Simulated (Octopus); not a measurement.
# ZrHSF3 (SMILES [F][Zr]([F])([F])[SH]), step by step, part 3 of 4

Octopus 16.4.

### 4 The distorted shape: energy and gradient at PW92 LDA (scalar, in the pseudopotentials, pseudodojo_lda potentials, box margin 4.5 angstrom, extra states 0, grid spacing 0.172 angstrom, mix field default) (run 4)

The run is started by

```sh
$ OMP_NUM_THREADS=1 octopus > gs.log
```

The program printed:

```text
Version                : 16.4
************************** Calculation Mode **************************
Input: [CalculationMode = gs]
Input: [SpinComponents = unpolarized]
******************************* Space ********************************
Octopus will run in 3 dimension(s).
Octopus will treat the system as periodic in 0 dimension(s).
Input: [AllElectronType = no]
Input: [PseudopotentialSet = pseudodojo_lda]
Reading Coordinates from Coordinates block
****************************** Species *******************************
  Species 'F'
    type             : pseudopotential
    file format      : UPF2
    valence charge   : 7.0
    atomic number    :   9
    form on file     : kleinman-bylander
    lmax             : 2
    llocal           : -1
    projectors per l : 2
    total projectors : 6
    application form : kleinman-bylander
    orbitals         :  4
    bound orbitals   :  4
  Species 'Zr'
    type             : pseudopotential
    file format      : UPF2
    valence charge   : 12.0
    atomic number    :  40
    form on file     : kleinman-bylander
    lmax             : 2
    llocal           : -1
    projectors per l : 2
    total projectors : 6
    application form : kleinman-bylander
    orbitals         : 10
    bound orbitals   : 10
  Species 'S'
    type             : pseudopotential
    file format      : UPF2
    valence charge   : 6.0
    atomic number    :  16
    form on file     : kleinman-bylander
    lmax             : 2
    llocal           : -1
    projectors per l : 2
    total projectors : 6
    application form : kleinman-bylander
    orbitals         :  4
    bound orbitals   :  4
  Species 'H'
    type             : pseudopotential
    file format      : UPF2
    valence charge   : 1.0
    atomic number    :   1
    form on file     : kleinman-bylander
    lmax             : 1
    llocal           : -1
    projectors per l : 2
    total projectors : 4
    application form : kleinman-bylander
    orbitals         :  1
    bound orbitals   :  1
***************************** Symmetries *****************************
Symmetry elements :
Symmetry group    : C1
Input: [CurvMethod = curv_affine]
Input: [DerivativesStencil = stencil_star]
Input: [SmearingFunction = semiconducting]
Input: [SymmetrizeDensity = no]
******************************* States *******************************
Total electronic charge  =       40.000
Number of states         =       20
States block-size        =        4
************************** Parallelization ***************************
Info: Octopus will run in *serial*
******************************** Grid ********************************
Simulation Box:
  Type = minimum
  Radius  [A] =   4.500
Main mesh:
  Spacing [A] = ( 0.172, 0.172, 0.172)    volume/point [A^3] =      0.00509
  # inner mesh =     179695
  # total mesh =     240131
  Grid Cutoff [eV] =  1271.059107    Grid Cutoff [Ry] =    93.421129
Input: [StatesPack = yes]
** Warning:
**   Unknown XC functional for species 'F'
Input: [StatesOrthogonalization = cholesky_serial]
Info: the XCFunctional has been selected to match the pseudopotentials
      used in the calculation.
**************************** Theory Level ****************************
Input: [TheoryLevel = kohn_sham]
Exchange-correlation:
  Exchange
    Slater exchange (LDA)
  Correlation
    Perdew & Wang (LDA)
****************************** Hartree *******************************
Input: [DressedOrbitals = no]
The chosen Poisson solver is 'interpolating scaling functions'
Input: [FilterPotentials = filter_TS]
Info: Pseudopotential for F
  Radii for localized parts:
    local part     =  1.2 A
    non-local part =  1.3 A
    orbitals       =  3.5 A
Info: Pseudopotential for Zr
  Radii for localized parts:
    local part     =  1.2 A
    non-local part =  1.2 A
    orbitals       =  6.2 A
Info: Pseudopotential for S
  Radii for localized parts:
    local part     =  1.2 A
    non-local part =  1.3 A
    orbitals       =  4.6 A
Info: Pseudopotential for H
  Radii for localized parts:
    local part     =  1.0 A
    non-local part =  0.8 A
    orbitals       =  4.6 A
Input: [RelativisticCorrection = non_relativistic]
Input: [DFTULevel = dft_u_none]
Input: [MagneticConstrain = 0]
****************** Approximate memory requirements *******************
Mesh
  global  :       1.8 MiB
  local   :       7.3 MiB
  total   :       9.2 MiB
States
  real    :      36.6 MiB (par_kpoints + par_states + par_domains)
  complex :      73.3 MiB (par_kpoints + par_states + par_domains)
Info: Generating external potential
      done.
Input: [InteractionTiming = timing_exact]
Info: Octopus initialization completed.
Info: Starting calculation mode.
Info: Allocating ground state wave-functions
      Block       1 contains       4 states:       1 -       4
      Block       2 contains       4 states:       5 -       8
      Block       3 contains       4 states:       9 -      12
      Block       4 contains       4 states:      13 -      16
      Block       5 contains       4 states:      17 -      20
Info: Ground-state allocation done.
**************************** Eigensolver *****************************
Input: [Eigensolver = cg]
Input: [Preconditioner = pre_filter]
Input: [PreconditionerFilterFactor = 0.5000]
Input: [SubspaceDiagonalization = standard]
Input: [MixField = potential] (what to mix during SCF cycles)
Input: [MixingScheme = broyden]
Info: Mixing uses    4 steps and restarts after   20 steps.
Input: [LCAOStart = lcao_states]
Input: [LCAOScaleFactor = 1.000]
Input: [LCAOMaximumOrbitalRadius = 10.58 A]
Info: Double-precision storage for     7 extra orbitals will be allocated.
Info: Unnormalized total charge =     39.998250
Info: Renormalized total charge =     40.000000
Info: Setting up Hamiltonian.
Info: Performing initial LCAO calculation with     27 orbitals.
Info: Getting Hamiltonian matrix elements.
Eigenvalues [eV]
 #st  Spin   Eigenvalue      Occupation
   1   --   -54.963366       2.000000
   2   --   -35.056417       2.000000
   3   --   -34.252249       2.000000
   4   --   -33.041297       2.000000
   5   --   -31.035780       2.000000
   6   --   -30.378768       2.000000
   7   --   -30.309654       2.000000
   8   --   -19.840845       2.000000
   9   --   -14.268914       2.000000
  10   --   -14.177009       2.000000
  11   --   -13.810282       2.000000
  12   --   -13.754786       2.000000
  13   --   -13.671361       2.000000
  14   --   -13.449980       2.000000
  15   --   -12.631051       2.000000
  16   --   -12.172371       2.000000
  17   --   -12.156465       2.000000
  18   --   -11.398594       2.000000
  19   --    -9.273453       2.000000
  20   --    -8.515382       2.000000
Info: Ground-state restart information will be written to 'restart/gs'.
Info: SCF using real wavefunctions.
Info: Starting SCF iteration.
*********************** SCF CYCLE ITER #    1 ************************
 etot  = -3.83428125E+03 abs_ev   =  4.43E+00 rel_ev   =  5.27E-03
 ediff =        1.41E+02 abs_dens =  5.11E+00 rel_dens =  1.28E-01
Converged eigenvectors: 0
#  State  Eigenvalue [eV]  Occupation    Error
      1      -54.970898    2.000000   ( 5.7E-03)
      2      -35.101352    2.000000   ( 1.9E-02)
      3      -34.289400    2.000000   ( 1.5E-02)
      4      -33.056449    2.000000   ( 9.0E-03)
      5      -31.061417    2.000000   ( 1.1E-02)
      6      -30.387919    2.000000   ( 7.4E-03)
      7      -30.323905    2.000000   ( 9.3E-03)
      8      -20.161737    2.000000   ( 5.4E-02)
  [output of 3 eigenvalues skipped: maximum error = 3.9E-02]
     12      -13.845244    2.000000   ( 2.9E-02)
     13      -13.758800    2.000000   ( 2.6E-02)
     14      -13.537123    2.000000   ( 2.8E-02)
     15      -12.690901    2.000000   ( 2.0E-02)
     16      -12.208676    2.000000   ( 2.1E-02)
     17      -12.184852    2.000000   ( 1.6E-02)
     18      -12.018263    2.000000   ( 6.4E-02)
     19       -9.465080    2.000000   ( 3.5E-02)
     20       -8.658409    2.000000   ( 2.8E-02)
                                                                     ^
*********************** SCF CYCLE ITER #    2 ************************
 etot  = -3.76272325E+03 abs_ev   =  3.80E+01 rel_ev   =  4.73E-02
 ediff =        2.63E+00 abs_dens =  2.62E+00 rel_dens =  6.55E-02
Converged eigenvectors: 0
#  State  Eigenvalue [eV]  Occupation    Error
      1      -57.293591    2.000000   ( 8.1E-03)
      2      -36.160710    2.000000   ( 6.9E-02)
      3      -35.662438    2.000000   ( 7.7E-02)
      4      -35.181668    2.000000   ( 3.4E-02)
      5      -29.763994    2.000000   ( 3.1E-02)
      6      -29.312421    2.000000   ( 5.6E-02)
      7      -27.213416    2.000000   ( 7.1E-02)
      8      -19.519351    2.000000   ( 1.0E-02)
  [output of 3 eigenvalues skipped: maximum error = 3.2E-02]
     12      -12.176242    2.000000   ( 2.5E-02)
     13      -12.040731    2.000000   ( 2.7E-02)
     14      -11.694281    2.000000   ( 3.8E-02)
     15      -11.568753    2.000000   ( 9.0E-02)
     16       -9.978658    2.000000   ( 4.6E-02)
     17       -9.287587    2.000000   ( 8.1E-02)
     18       -9.178569    2.000000   ( 4.4E-02)
     19       -9.156292    2.000000   ( 5.7E-02)
     20       -8.204301    2.000000   ( 1.9E-02)
                                                                     ^
[eigenvalue tables of the cycles between left out]
*********************** SCF CYCLE ITER #    3 ************************
 etot  = -3.73156270E+03 abs_ev   =  1.66E+01 rel_ev   =  2.11E-02
 ediff =        1.15E+00 abs_dens =  7.84E-01 rel_dens =  1.96E-02
*********************** SCF CYCLE ITER #    4 ************************
 etot  = -3.72505427E+03 abs_ev   =  6.14E+00 rel_ev   =  7.87E-03
 ediff =        2.39E-01 abs_dens =  7.48E-01 rel_dens =  1.87E-02
*********************** SCF CYCLE ITER #    5 ************************
 etot  = -3.70572939E+03 abs_ev   =  1.08E+01 rel_ev   =  1.40E-02
 ediff =        7.10E-01 abs_dens =  2.40E-01 rel_dens =  5.99E-03
*********************** SCF CYCLE ITER #    6 ************************
 etot  = -3.70537661E+03 abs_ev   =  7.99E-02 rel_ev   =  1.04E-04
 ediff =        1.30E-02 abs_dens =  2.75E-01 rel_dens =  6.86E-03
*********************** SCF CYCLE ITER #    7 ************************
 etot  = -3.70834274E+03 abs_ev   =  4.88E-01 rel_ev   =  6.34E-04
 ediff =        1.09E-01 abs_dens =  8.40E-02 rel_dens =  2.10E-03
*********************** SCF CYCLE ITER #    8 ************************
 etot  = -3.70783372E+03 abs_ev   =  3.27E-01 rel_ev   =  4.25E-04
 ediff =        1.87E-02 abs_dens =  1.57E-02 rel_dens =  3.92E-04
*********************** SCF CYCLE ITER #    9 ************************
 etot  = -3.70739531E+03 abs_ev   =  1.34E-01 rel_ev   =  1.74E-04
 ediff =        1.61E-02 abs_dens =  8.46E-03 rel_dens =  2.11E-04
*********************** SCF CYCLE ITER #   10 ************************
 etot  = -3.70754473E+03 abs_ev   =  6.52E-02 rel_ev   =  8.47E-05
 ediff =        5.49E-03 abs_dens =  2.07E-03 rel_dens =  5.17E-05
*********************** SCF CYCLE ITER #   11 ************************
 etot  = -3.70767881E+03 abs_ev   =  5.57E-02 rel_ev   =  7.24E-05
 ediff =        4.93E-03 abs_dens =  2.29E-03 rel_dens =  5.71E-05
*********************** SCF CYCLE ITER #   12 ************************
 etot  = -3.70759167E+03 abs_ev   =  2.30E-02 rel_ev   =  2.99E-05
 ediff =        3.20E-03 abs_dens =  1.37E-03 rel_dens =  3.44E-05
*********************** SCF CYCLE ITER #   13 ************************
 etot  = -3.70759142E+03 abs_ev   =  1.79E-02 rel_ev   =  2.33E-05
 ediff =        9.45E-06 abs_dens =  7.43E-04 rel_dens =  1.86E-05
*********************** SCF CYCLE ITER #   14 ************************
 etot  = -3.70762984E+03 abs_ev   =  1.41E-02 rel_ev   =  1.84E-05
 ediff =        1.41E-03 abs_dens =  6.33E-04 rel_dens =  1.58E-05
*********************** SCF CYCLE ITER #   15 ************************
 etot  = -3.70763465E+03 abs_ev   =  5.11E-03 rel_ev   =  6.64E-06
 ediff =        1.77E-04 abs_dens =  9.44E-05 rel_dens =  2.36E-06
*********************** SCF CYCLE ITER #   16 ************************
 etot  = -3.70763215E+03 abs_ev   =  1.12E-03 rel_ev   =  1.46E-06
 ediff =        9.20E-05 abs_dens =  7.52E-05 rel_dens =  1.88E-06
*********************** SCF CYCLE ITER #   17 ************************
 etot  = -3.70763247E+03 abs_ev   =  4.76E-05 rel_ev   =  6.19E-08
 ediff =        1.19E-05 abs_dens =  2.30E-05 rel_dens =  5.75E-07
Converged eigenvectors: 0
#  State  Eigenvalue [eV]  Occupation    Error
      1      -56.134223    2.000000   ( 2.2E-06)
      2      -35.088762    2.000000   ( 3.2E-07)
      3      -34.555276    2.000000   ( 2.3E-07)
      4      -34.072815    2.000000   ( 7.7E-07)
      5      -28.986680    2.000000   ( 2.6E-07)
      6      -28.516852    2.000000   ( 1.9E-06)
      7      -26.273623    2.000000   ( 9.9E-07)
      8      -18.748596    2.000000   ( 3.4E-06)
  [output of 3 eigenvalues skipped: maximum error = 4.3E-07]
     12      -11.462759    2.000000   ( 2.0E-07)
     13      -11.335126    2.000000   ( 3.8E-07)
     14      -11.005313    2.000000   ( 4.2E-07)
     15      -10.911888    2.000000   ( 2.4E-07)
     16       -9.080247    2.000000   ( 2.0E-07)
     17       -8.578832    2.000000   ( 3.0E-07)
     18       -8.285408    2.000000   ( 5.8E-07)
     19       -8.226141    2.000000   ( 2.0E-06)
     20       -7.614823    2.000000   ( 2.0E-07)
                                                                     ^
*********************** SCF CYCLE ITER #   18 ************************
 etot  = -3.70763254E+03 abs_ev   =  3.90E-05 rel_ev   =  5.07E-08
 ediff =        2.67E-06 abs_dens =  4.25E-06 rel_dens =  1.06E-07
Converged eigenvectors: 0
#  State  Eigenvalue [eV]  Occupation    Error
      1      -56.134219    2.000000   ( 1.1E-07)
      2      -35.088760    2.000000   ( 1.4E-07)
      3      -34.555273    2.000000   ( 7.4E-08)
      4      -34.072811    2.000000   ( 2.4E-07)
      5      -28.986681    2.000000   ( 9.3E-08)
      6      -28.516853    2.000000   ( 2.1E-07)
      7      -26.273625    2.000000   ( 6.6E-07)
      8      -18.748592    2.000000   ( 3.7E-07)
  [output of 3 eigenvalues skipped: maximum error = 1.4E-07]
     12      -11.462760    2.000000   ( 9.1E-08)
     13      -11.335127    2.000000   ( 8.8E-08)
     14      -11.005313    2.000000   ( 2.8E-07)
     15      -10.911886    2.000000   ( 1.2E-07)
     16       -9.080249    2.000000   ( 8.9E-08)
     17       -8.578828    2.000000   ( 8.3E-08)
     18       -8.285408    2.000000   ( 9.1E-08)
     19       -8.226141    2.000000   ( 2.0E-07)
     20       -7.614820    2.000000   ( 9.2E-08)
                                                                     ^
Info: SCF converged in   18 iterations
** Warning:
**   Some of the states are not fully converged!
Info: Number of matrix-vector products:       5392
Octopus emitted 2 warnings.
```

It took 38 s on 1 thread of AMD EPYC 9R45 (Zen 5), shared host; peak memory 0.21 GiB.

Run 5 isn't shown in full; the table further down has it.

(Continued in part 4 of 4.)
